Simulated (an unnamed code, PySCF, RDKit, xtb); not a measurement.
# CH3Cl2Pb−: ranking a sample of isomers

Which of a sample of isomers of CH3Cl2Pb− (charge -1) is the most stable in the gas at 298.15 K, and what are its properties? The sample is small against all isomers, and the most stable one of this formula need not be in it. One structure proposed beforehand is put among the starts (marked given), to see whether the search confirms or beats it.

The funnel: GFN2-xTB relaxations, single points with a density functional, relaxations at r2SCAN-D4/def2-SVPD, harmonic vibrations (at GFN2-xTB), and a last energy at a higher level. All values are calculated.

7 further runs of the same task are left out: 1 that didn't finish, 6 set aside as unsound or not needed.

**1. Drawing up candidates**

O–O, O–halogen and N–halogen bonds and N–N–N chains are not drawn. That gives 4 candidates.

```
label                  SMILES     spin
 c254    [CH3][Pb-]([Cl])[Cl]  singlet
 c376       Cl[CH2][PbH-][Cl]  singlet
 c514       Cl[CH](Cl)[PbH2-]  singlet
 c522  [CH2]=[PbH-]([Cl])[Cl]  singlet
```

Candidates are built by distance geometry, with a force field where one applies, in up to four conformers (letters a to d). 4 starts with atoms placed at random are added, to find patterns that the rules miss.

**2. Search with GFN2-xTB**

All 9 starts are relaxed the same way. One of them, c314 (atoms placed at random), in full:

start.xyz

```xyz
7
c314
C      0.235000     0.591180    -1.395300
Cl    -0.347640     0.874210     0.596360
Cl     1.508730     0.015750     1.637500
Pb     0.764690    -1.884470    -0.379340
H     -0.495530    -0.412690    -0.260460
H      1.566960     0.025240     0.439010
H      0.390850    -0.423420     1.186160
```

Launch:

```bash
$ xtb start.xyz --gfn 2 --opt --chrg -1
```

The log of the run, cut to the lines that bear on the results:

```text
* xtb version 6.7.1
[...]
          :  # basis functions                  31          :
[...]
          :  # electrons                        26          :
[...]
          :  Hamiltonian                  GFN2-xTB          :
[...]
          :  net charge                         -1          :
          :  unpaired electrons                  0          :
[...]
   *** convergence criteria satisfied after 23 iterations ***
[...]
   *** GEOMETRY OPTIMIZATION CONVERGED AFTER 101 ITERATIONS ***
[...]
   *** convergence criteria satisfied after 3 iterations ***
[...]
         ::                     SUMMARY                     ::
         :::::::::::::::::::::::::::::::::::::::::::::::::::::
         :: total energy             -15.356427923619 Eh    ::
         :: gradient norm              0.000506880292 Eh/a0 ::
         :: HOMO-LUMO gap              5.282476769438 eV    ::
         ::.................................................::
         :: SCC energy               -15.394927079236 Eh    ::
         :: -> isotropic ES            0.120011214360 Eh    ::
         :: -> anisotropic ES         -0.001184250037 Eh    ::
         :: -> anisotropic XC         -0.000741920476 Eh    ::
         :: -> dispersion             -0.006298888875 Eh    ::
         :: repulsion energy           0.038499155617 Eh    ::
         :: add. restraining           0.000000000000 Eh    ::
         :: total charge              -1.000000000000 e     ::
         :::::::::::::::::::::::::::::::::::::::::::::::::::::
[...]
        13        2.0000           -0.2180839              -5.9344 (HOMO)
        14                         -0.0239565              -0.6519 (LUMO)
[...]
     #   Z          covCN         q      C6AA      α(0)
     1   6 C        3.571    -0.081    22.903     6.961
     2  17 Cl       0.943    -0.335   109.957    16.042
     3  17 Cl       0.813    -0.647   121.140    16.837
     4  82 Pb       2.597     0.329   471.883    42.987
     5   1 H        0.925    -0.002     3.094     2.751
     6   1 H        0.925     0.002     3.022     2.718
     7   1 H        0.891    -0.265    17.399     6.528
[...]
     #   Z sym  total        # sym  WBO       # sym  WBO       # sym  WBO
 ---------------------------------------------------------------------------
     1   6 C    3.689 --     6 H    0.992     5 H    0.992     2 Cl   0.892
                             4 Pb   0.797
     2  17 Cl   0.919 --     1 C    0.892
     3  17 Cl   0.602 --     4 Pb   0.576
     4  82 Pb   2.306 --     7 H    0.911     1 C    0.797     3 Cl   0.576
     5   1 H    1.000 --     1 C    0.992
     6   1 H    1.000 --     1 C    0.992
     7   1 H    0.930 --     4 Pb   0.911
 ---------------------------------------------------------------------------
[...]
molecular dipole:
                 x           y           z       tot (Debye)
 q only:       -2.176       0.173      -1.961
   full:       -2.085       0.211      -2.136       7.606
molecular quadrupole (traceless):
[...]
          | TOTAL ENERGY              -15.356427923619 Eh   |
          | GRADIENT NORM               0.000506880292 Eh/α |
          | HOMO-LUMO GAP               5.282476769438 eV   |
           -------------------------------------------------
[...]
```

**3. Distinct minima at GFN2-xTB**

6 of the 9 relaxations converged; 2 ended on a minimum already found. 4 distinct structures remain:

```
label   start           SMILES after     spin  energy (kcal/mol)        note
c254a   given   [CH3][Pb-]([Cl])[Cl]  singlet                0.0            
 c852  random      Cl[CH2][PbH-][Cl]  singlet               30.6            
 c686  random   [Cl][CH][Cl][PbH2] ‡  singlet               83.2            
 c440  random  [ClH].[Cl][CH][PbH] ‡  singlet              115.4  fell apart
```

‡ marks the bonded skeleton alone, with all bonds drawn single: no Lewis structure was assigned that passes a check against the bond lengths.

**4. Single points on the low minima**

A choice of the minima (the low ones first, few conformers of a pattern, up to a cap) and the lowest that fell apart get a single point at r2SCAN-D4/def2-SVPD on the tight-binding geometry. The lowest singlets are also tried as triplets at the same geometry (label ending in t). The first, c254a:

input.yaml

```yaml
crystal:
  periodic: [false, false, false]
  atoms:
    - {symbol: C, position_ang: [-1.033460, -0.001700, -0.010310]}
    - {symbol: Cl, position_ang: [2.046150, -2.096670, 0.289000]}
    - {symbol: Cl, position_ang: [2.035410, 2.105320, 0.288230]}
    - {symbol: Pb, position_ang: [1.161720, 0.001720, -0.982990]}
    - {symbol: H, position_ang: [-1.782520, -0.144760, -0.789970]}
    - {symbol: H, position_ang: [-1.261030, 0.933400, 0.491200]}
    - {symbol: H, position_ang: [-1.166290, -0.797300, 0.714840]}
basis:
  gaussian: {orbitals: def2-SVPD}
total_charge: -1
hamiltonian: {xc: {name: r2SCAN}, dispersion: d4}
scf: {lower_state_search: "off"}
output: {orbitals: {seedname: orbitals}}
```

Launch:

```bash
$ dft run input.yaml --threads 8 --pin off --max-ram 13920MiB --events-out events.jsonl --progress --plain --runs-dir runs
```

The log of the run, cut to the lines that bear on the results:

```text
Warning: RAYON_NUM_THREADS=8 ignored (pool sized by the plan → 8); use --threads N
Functional definition: r2SCAN
  name "r2SCAN"
[...]
1256 factors; their error is unknown
[...]
mean field -31376.63008316 eV, -1153.0698877122 hartree, gradient 6.0e-6 eV, S^2 0.000000; 0 other end points of the search recorded, 0 dependent functions left out
reference -31376.63009814 eV, -1153.0698882629 hartree; 33, 33 occupied and 97, 97 virtual orbitals, 1256 factors
Total energy: -31376.67823416 eV, -1153.0716572289 hartree
Checks for a lower state left out: stability, starts, cluster_reference, orbital_swaps, neighbouring_geometries, increment
```

Run time: 0.75 s. Hardware: 8 threads of Intel Xeon 6975P-C (Granite Rapids), shared host; peak memory 0.2 GiB.

Relative energies in kcal/mol, each column from its lowest structure that stays in one piece:

```
 label                 SMILES     spin  GFN2-xTB  r2SCAN-D4/def2-SVPD
 c254a   [CH3][Pb-]([Cl])[Cl]  singlet       0.0                  0.0
  c852      Cl[CH2][PbH-][Cl]  singlet      30.6                 55.0
c254at   [CH3][Pb-]([Cl])[Cl]  triplet         –                 75.7
  c440  [ClH].[Cl][CH][PbH] ‡  singlet     115.4                120.9
 c852t      Cl[CH2][PbH-][Cl]  triplet         –                131.8
  c686   [Cl][CH][Cl][PbH2] ‡  singlet      83.2                140.7
 c686t   [Cl][CH][Cl][PbH2] ‡  triplet         –                200.3
```

‡ marks the bonded skeleton alone, with all bonds drawn single: no Lewis structure was assigned that passes a check against the bond lengths.

**5. Third filter: density-functional geometries**

3 candidates are relaxed at r2SCAN-D4/def2-SVPD (chosen among the lowest in one piece, with other spins of them). The first, c254a:

Changes to input.yaml since step 4:

```diff
@@ -12,5 +12,5 @@
   gaussian: {orbitals: def2-SVPD}
+hamiltonian: {xc: {name: r2SCAN}, dispersion: d4}
 total_charge: -1
-hamiltonian: {xc: {name: r2SCAN}, dispersion: d4}
+relax: {f_tol: 0.006}
 scf: {lower_state_search: "off"}
-output: {orbitals: {seedname: orbitals}}
```

Launch:

```bash
$ dft run input.yaml --threads 8 --pin off --max-ram 13920MiB --events-out events.jsonl --progress --plain --runs-dir runs
```

The log of the run:

```text
Warning: RAYON_NUM_THREADS=8 ignored (pool sized by the plan → 8); use --threads N
The last accepted step is kept in runs//last_step.txt (removed where the run ends without a failure and the disk answers)
Functional definition: r2SCAN
  name "r2SCAN"
  parameter k0 = 0.174
  parameter k1 = 0.065
  parameter a1 = 4.9479
  exchange = r2scan_x(k0 = k0, k1 = k1, a1 = a1)
  correlation = r2scan_c
these checks for a lower state are left out or cut short: stability, starts, cluster_reference, orbital_swaps, neighbouring_geometries, increment
1256 factors; their error is unknown
mean field evaluation 1: about -31372.0533 eV, gradient 4.1e1 eV
mean field evaluation 2: about -31360.0581 eV, gradient 6.9e1 eV
mean field evaluation 4: about -31376.6267 eV, gradient 3.7e0 eV
mean field evaluation 8: about -31376.6300 eV, gradient 1.6e-1 eV
mean field evaluation 16: about -31376.6301 eV, gradient 5.5e-5 eV
mean field -31376.63008302 eV, -1153.0698877071 hartree, gradient 2.5e-6 eV, S^2 0.000000; 0 other end points of the search recorded, 0 dependent functions left out
the calculation of the forces begins
reference -31376.63009800 eV, -1153.0698882578 hartree; 33, 33 occupied and 97, 97 virtual orbitals, 1256 factors
relax step   1: F+E_penalty+E_count = -31376.67821903 eV  Δ(F+E_penalty+E_count) = +0.000e0 eV  max|allowed force component| = 5.906e-1 eV/Å  Δτ_max = 0.0000 Å  (17 SCF iters, accepted)
these checks for a lower state are left out or cut short: stability, starts, cluster_reference, orbital_swaps, neighbouring_geometries, increment
1256 factors; their error is unknown
mean field -31376.68944535 eV, -1153.0720692326 hartree, gradient 3.9e-6 eV, S^2 0.000000; 0 other end points of the search recorded, 0 dependent functions left out
the calculation of the forces begins
reference -31376.68946028 eV, -1153.0720697813 hartree; 33, 33 occupied and 97, 97 virtual orbitals, 1256 factors
relax step   2: F+E_penalty+E_count = -31376.73873517 eV  Δ(F+E_penalty+E_count) = -6.052e-2 eV  max|allowed force component| = 3.976e-1 eV/Å  Δτ_max = 0.1556 Å  (20 SCF iters, accepted)
these checks for a lower state are left out or cut short: stability, starts, cluster_reference, orbital_swaps, neighbouring_geometries, increment
1256 factors; their error is unknown
mean field evaluation 32: about -31376.7017 eV, gradient 7.6e-4 eV
mean field -31376.70174852 eV, -1153.0725213657 hartree, gradient 1.4e-6 eV, S^2 0.000000; 0 other end points of the search recorded, 0 dependent functions left out
the calculation of the forces begins
reference -31376.70176349 eV, -1153.0725219158 hartree; 33, 33 occupied and 97, 97 virtual orbitals, 1256 factors
relax step   3: F+E_penalty+E_count = -31376.75069793 eV  Δ(F+E_penalty+E_count) = -1.196e-2 eV  max|allowed force component| = 1.370e-1 eV/Å  Δτ_max = 0.0776 Å  (20 SCF iters, accepted)
[... from here on, the SCF cycles and remarks between the steps are left out ...]
relax step   4: F+E_penalty+E_count = -31376.75391988 eV  Δ(F+E_penalty+E_count) = -3.222e-3 eV  max|allowed force component| = 3.717e-2 eV/Å  Δτ_max = 0.0335 Å  (20 SCF iters, accepted)
relax step   5: F+E_penalty+E_count = -31376.75428101 eV  Δ(F+E_penalty+E_count) = -3.611e-4 eV  max|allowed force component| = 2.771e-2 eV/Å  Δτ_max = 0.0103 Å  (21 SCF iters, accepted)
relax step   6: F+E_penalty+E_count = -31376.75503375 eV  Δ(F+E_penalty+E_count) = -7.527e-4 eV  max|allowed force component| = 9.060e-2 eV/Å  Δτ_max = 0.0501 Å  (19 SCF iters, accepted)
relax step   7: F+E_penalty+E_count = -31376.74391744 eV  Δ(F+E_penalty+E_count) = +1.112e-2 eV  max|allowed force component| = 5.491e-1 eV/Å  Δτ_max = 0.1983 Å  (18 SCF iters, rejected (line search))
relax step   8: F+E_penalty+E_count = -31376.75665529 eV  Δ(F+E_penalty+E_count) = -1.622e-3 eV  max|allowed force component| = 6.703e-2 eV/Å  Δτ_max = 0.0671 Å  (19 SCF iters, accepted)
relax step   9: F+E_penalty+E_count = -31376.75844636 eV  Δ(F+E_penalty+E_count) = -1.791e-3 eV  max|allowed force component| = 1.934e-1 eV/Å  Δτ_max = 0.0997 Å  (19 SCF iters, accepted)
relax step  10: F+E_penalty+E_count = -31376.76032765 eV  Δ(F+E_penalty+E_count) = -1.881e-3 eV  max|allowed force component| = 1.400e-1 eV/Å  Δτ_max = 0.0518 Å  (19 SCF iters, accepted)
relax step  11: F+E_penalty+E_count = -31376.76167396 eV  Δ(F+E_penalty+E_count) = -1.346e-3 eV  max|allowed force component| = 1.458e-1 eV/Å  Δτ_max = 0.0964 Å  (19 SCF iters, accepted)
relax step  12: F+E_penalty+E_count = -31376.76112714 eV  Δ(F+E_penalty+E_count) = +5.468e-4 eV  max|allowed force component| = 3.328e-1 eV/Å  Δτ_max = 0.1220 Å  (19 SCF iters, rejected (line search))
relax step  13: F+E_penalty+E_count = -31376.76569319 eV  Δ(F+E_penalty+E_count) = -4.019e-3 eV  max|allowed force component| = 1.158e-1 eV/Å  Δτ_max = 0.0610 Å  (19 SCF iters, accepted)
relax step  14: F+E_penalty+E_count = -31376.76967868 eV  Δ(F+E_penalty+E_count) = -3.985e-3 eV  max|allowed force component| = 2.475e-2 eV/Å  Δτ_max = 0.0861 Å  (19 SCF iters, accepted)
relax step  15: F+E_penalty+E_count = -31376.76431586 eV  Δ(F+E_penalty+E_count) = +5.363e-3 eV  max|allowed force component| = 3.719e-1 eV/Å  Δτ_max = 0.1466 Å  (19 SCF iters, rejected (line search))
relax step  16: F+E_penalty+E_count = -31376.77159893 eV  Δ(F+E_penalty+E_count) = -1.920e-3 eV  max|allowed force component| = 2.627e-2 eV/Å  Δτ_max = 0.0707 Å  (19 SCF iters, accepted)
relax step  17: F+E_penalty+E_count = -31376.77240454 eV  Δ(F+E_penalty+E_count) = -8.056e-4 eV  max|allowed force component| = 1.043e-1 eV/Å  Δτ_max = 0.0731 Å  (19 SCF iters, accepted)
relax step  18: F+E_penalty+E_count = -31376.77300680 eV  Δ(F+E_penalty+E_count) = -6.023e-4 eV  max|allowed force component| = 4.323e-2 eV/Å  Δτ_max = 0.0151 Å  (20 SCF iters, accepted)
relax step  19: F+E_penalty+E_count = -31376.77340244 eV  Δ(F+E_penalty+E_count) = -3.956e-4 eV  max|allowed force component| = 1.432e-2 eV/Å  Δτ_max = 0.0287 Å  (20 SCF iters, accepted)
relax step  20: F+E_penalty+E_count = -31376.77356256 eV  Δ(F+E_penalty+E_count) = -1.601e-4 eV  max|allowed force component| = 3.430e-2 eV/Å  Δτ_max = 0.0456 Å  (19 SCF iters, accepted)
relax step  21: F+E_penalty+E_count = -31376.77356939 eV  Δ(F+E_penalty+E_count) = -6.832e-6 eV  max|allowed force component| = 2.105e-2 eV/Å  Δτ_max = 0.0137 Å  (21 SCF iters, accepted)
these checks for a lower state are left out or cut short: stability, starts, cluster_reference, orbital_swaps, neighbouring_geometries, increment
1256 factors; their error is unknown
mean field -31376.72432396 eV, -1153.0733509979 hartree, gradient 2.0e-6 eV, S^2 0.000000; 0 other end points of the search recorded, 0 dependent functions left out
the calculation of the forces begins
reference -31376.72433897 eV, -1153.0733515495 hartree; 33, 33 occupied and 97, 97 virtual orbitals, 1256 factors
relax step  22: F+E_penalty+E_count = -31376.77365467 eV  Δ(F+E_penalty+E_count) = -8.528e-5 eV  max|allowed force component| = 1.874e-3 eV/Å  Δτ_max = 0.0059 Å  (22 SCF iters, accepted)
Total energy: -31376.77366968 eV, -1153.0751644196 hartree
Atom 0 at    -0.982968     0.057772    -0.037244 Å, force     0.000906    -0.000119    -0.000666 eV/Å
Atom 1 at     1.795147    -2.198610    -0.064608 Å, force    -0.000697     0.001451    -0.000669 eV/Å
Atom 2 at     2.004111     1.866983     0.750103 Å, force    -0.001175    -0.001099    -0.001116 eV/Å
Atom 3 at     1.110366     0.158115    -1.071462 Å, force     0.000994    -0.000538     0.001874 eV/Å
Atom 4 at    -1.598932    -0.743161    -0.478626 Å, force    -0.000156    -0.000304     0.000268 eV/Å
Atom 5 at    -1.509727     1.022342    -0.125745 Å, force    -0.000101     0.000559     0.000332 eV/Å
Atom 6 at    -0.818018    -0.163432     1.027581 Å, force     0.000230     0.000050    -0.000023 eV/Å
Dipole moment:    -0.473415     0.235019    -1.051549 e Å
Checks for a lower state left out: stability, starts, cluster_reference, orbital_swaps, neighbouring_geometries, increment
```

Run time: 18 s. Hardware: 8 threads of Intel Xeon 6975P-C (Granite Rapids), shared host; peak memory 0.23 GiB.

Energy change by step (eV): 0.0000, -0.0605, -0.0725, -0.0757, -0.0761, -0.0768, -0.0657, -0.0784, -0.0802, -0.0821, -0.0835, -0.0829, -0.0875, -0.0915, -0.0861, -0.0934, -0.0942, -0.0948, -0.0952, -0.0953, -0.0953, -0.0954.

After the run. Bond lengths: C1–Pb4 2.337 Å, Cl2–Pb4 2.653 Å, Cl3–Pb4 2.653 Å, C1–H5 1.103 Å, C1–H6 1.103 Å, C1–H7 1.100 Å. Angles: C1–Pb4–Cl2 91.4°, C1–Pb4–Cl3 91.5°, Cl2–Pb4–Cl3 103.0°, Pb4–C1–H5 110.8°, Pb4–C1–H6 110.8°, Pb4–C1–H7 107.6°, H5–C1–H6 109.7°, H5–C1–H7 109.0°, H6–C1–H7 109.0°.

**6. Ranking at r2SCAN-D4/def2-SVPD**

```
 label     spin  r2SCAN-D4/def2-SVPD (kcal/mol)  r2SCAN-D4/def2-SVPD, relaxed (kcal/mol)   time                               note
 c254a  singlet                             0.0                                      0.0   18 s                                   
c254at  triplet                            75.7                                     47.0   98 s  fell apart ([CH3].[Cl][Pb][Cl] ‡)
  c852  singlet                            55.0                                     55.2  6.9 s
```

‡ marks the bonded skeleton alone, with all bonds drawn single: no Lewis structure was assigned that passes a check against the bond lengths.

c254a: Bond lengths: C1–Pb4 2.337 Å, Cl2–Pb4 2.653 Å, Cl3–Pb4 2.653 Å, C1–H5 1.103 Å, C1–H6 1.103 Å, C1–H7 1.100 Å. Angles: C1–Pb4–Cl2 91.4°, C1–Pb4–Cl3 91.5°, Cl2–Pb4–Cl3 103.0°, Pb4–C1–H5 110.8°, Pb4–C1–H6 110.8°, Pb4–C1–H7 107.6°, H5–C1–H6 109.7°, H5–C1–H7 109.0°, H6–C1–H7 109.0°.

c254at: Bond lengths: Cl2–Pb4 2.661 Å, Cl3–Pb4 2.668 Å, C1–H5 1.090 Å, C1–H6 1.092 Å, C1–H7 1.090 Å. Angles: Cl2–Pb4–Cl3 102.2°, H5–C1–H6 120.2°, H5–C1–H7 119.5°, H6–C1–H7 120.2°.

c852: Bond lengths: C1–Cl3 1.842 Å, C1–Pb4 2.376 Å, Cl2–Pb4 2.676 Å, Pb4–H5 1.889 Å, C1–H6 1.098 Å, C1–H7 1.099 Å. Angles: Cl3–C1–Pb4 110.2°, C1–Pb4–Cl2 88.7°, Cl3–C1–H6 105.7°, Cl3–C1–H7 105.3°, Pb4–C1–H6 113.2°, Pb4–C1–H7 112.5°, C1–Pb4–H5 90.4°, Cl2–Pb4–H5 93.7°, H6–C1–H7 109.4°.

**7. Are they minima? Harmonic frequencies**

The lowest few in one piece go on as finalists (c254at drops out). The first, c254a:

start.xyz

```xyz
7
c254a
C     -0.982968     0.057772    -0.037244
Cl     1.795147    -2.198610    -0.064608
Cl     2.004111     1.866983     0.750103
Pb     1.110366     0.158115    -1.071462
H     -1.598932    -0.743161    -0.478626
H     -1.509727     1.022342    -0.125745
H     -0.818018    -0.163432     1.027581
```

Launch:

```bash
$ xtb start.xyz --gfn 2 --ohess tight --chrg -1
```

The log of the run, cut to the lines that bear on the results:

```text
* xtb version 6.7.1
[...]
          :  # basis functions                  31          :
[...]
          :  # electrons                        26          :
[...]
          :  Hamiltonian                  GFN2-xTB          :
[...]
          :  net charge                         -1          :
          :  unpaired electrons                  0          :
[...]
   *** convergence criteria satisfied after 12 iterations ***
[...]
   *** GEOMETRY OPTIMIZATION CONVERGED AFTER 12 ITERATIONS ***
[...]
   *** convergence criteria satisfied after 3 iterations ***
[...]
         ::                     SUMMARY                     ::
         :::::::::::::::::::::::::::::::::::::::::::::::::::::
         :: total energy             -15.405130199416 Eh    ::
         :: gradient norm              0.000391184519 Eh/a0 ::
         :: HOMO-LUMO gap              5.053377614808 eV    ::
         ::.................................................::
         :: SCC energy               -15.458138928139 Eh    ::
         :: -> isotropic ES            0.142772321781 Eh    ::
         :: -> anisotropic ES          0.001170627032 Eh    ::
         :: -> anisotropic XC          0.000320303916 Eh    ::
         :: -> dispersion             -0.005548649782 Eh    ::
         :: repulsion energy           0.053008728723 Eh    ::
         :: add. restraining           0.000000000000 Eh    ::
         :: total charge              -1.000000000000 e     ::
         :::::::::::::::::::::::::::::::::::::::::::::::::::::
[...]
        13        2.0000           -0.2172084              -5.9105 (HOMO)
        14                         -0.0315002              -0.8572 (LUMO)
[...]
     #   Z          covCN         q      C6AA      α(0)
     1   6 C        3.631    -0.211    25.174     7.224
     2  17 Cl       0.811    -0.625   120.310    16.779
     3  17 Cl       0.811    -0.626   120.320    16.780
     4  82 Pb       2.478     0.498   461.235    42.764
     5   1 H        0.925    -0.020     3.426     2.895
     6   1 H        0.925    -0.020     3.426     2.895
     7   1 H        0.925     0.004     2.982     2.700
[...]
          | TOTAL ENERGY              -15.405130199416 Eh   |
          | TOTAL ENTHALPY            -15.361438091775 Eh   |
          | TOTAL FREE ENERGY         -15.403491744644 Eh   |
          | GRADIENT NORM               0.000391189103 Eh/α |
[...]
```

[end of part 1 of 2]
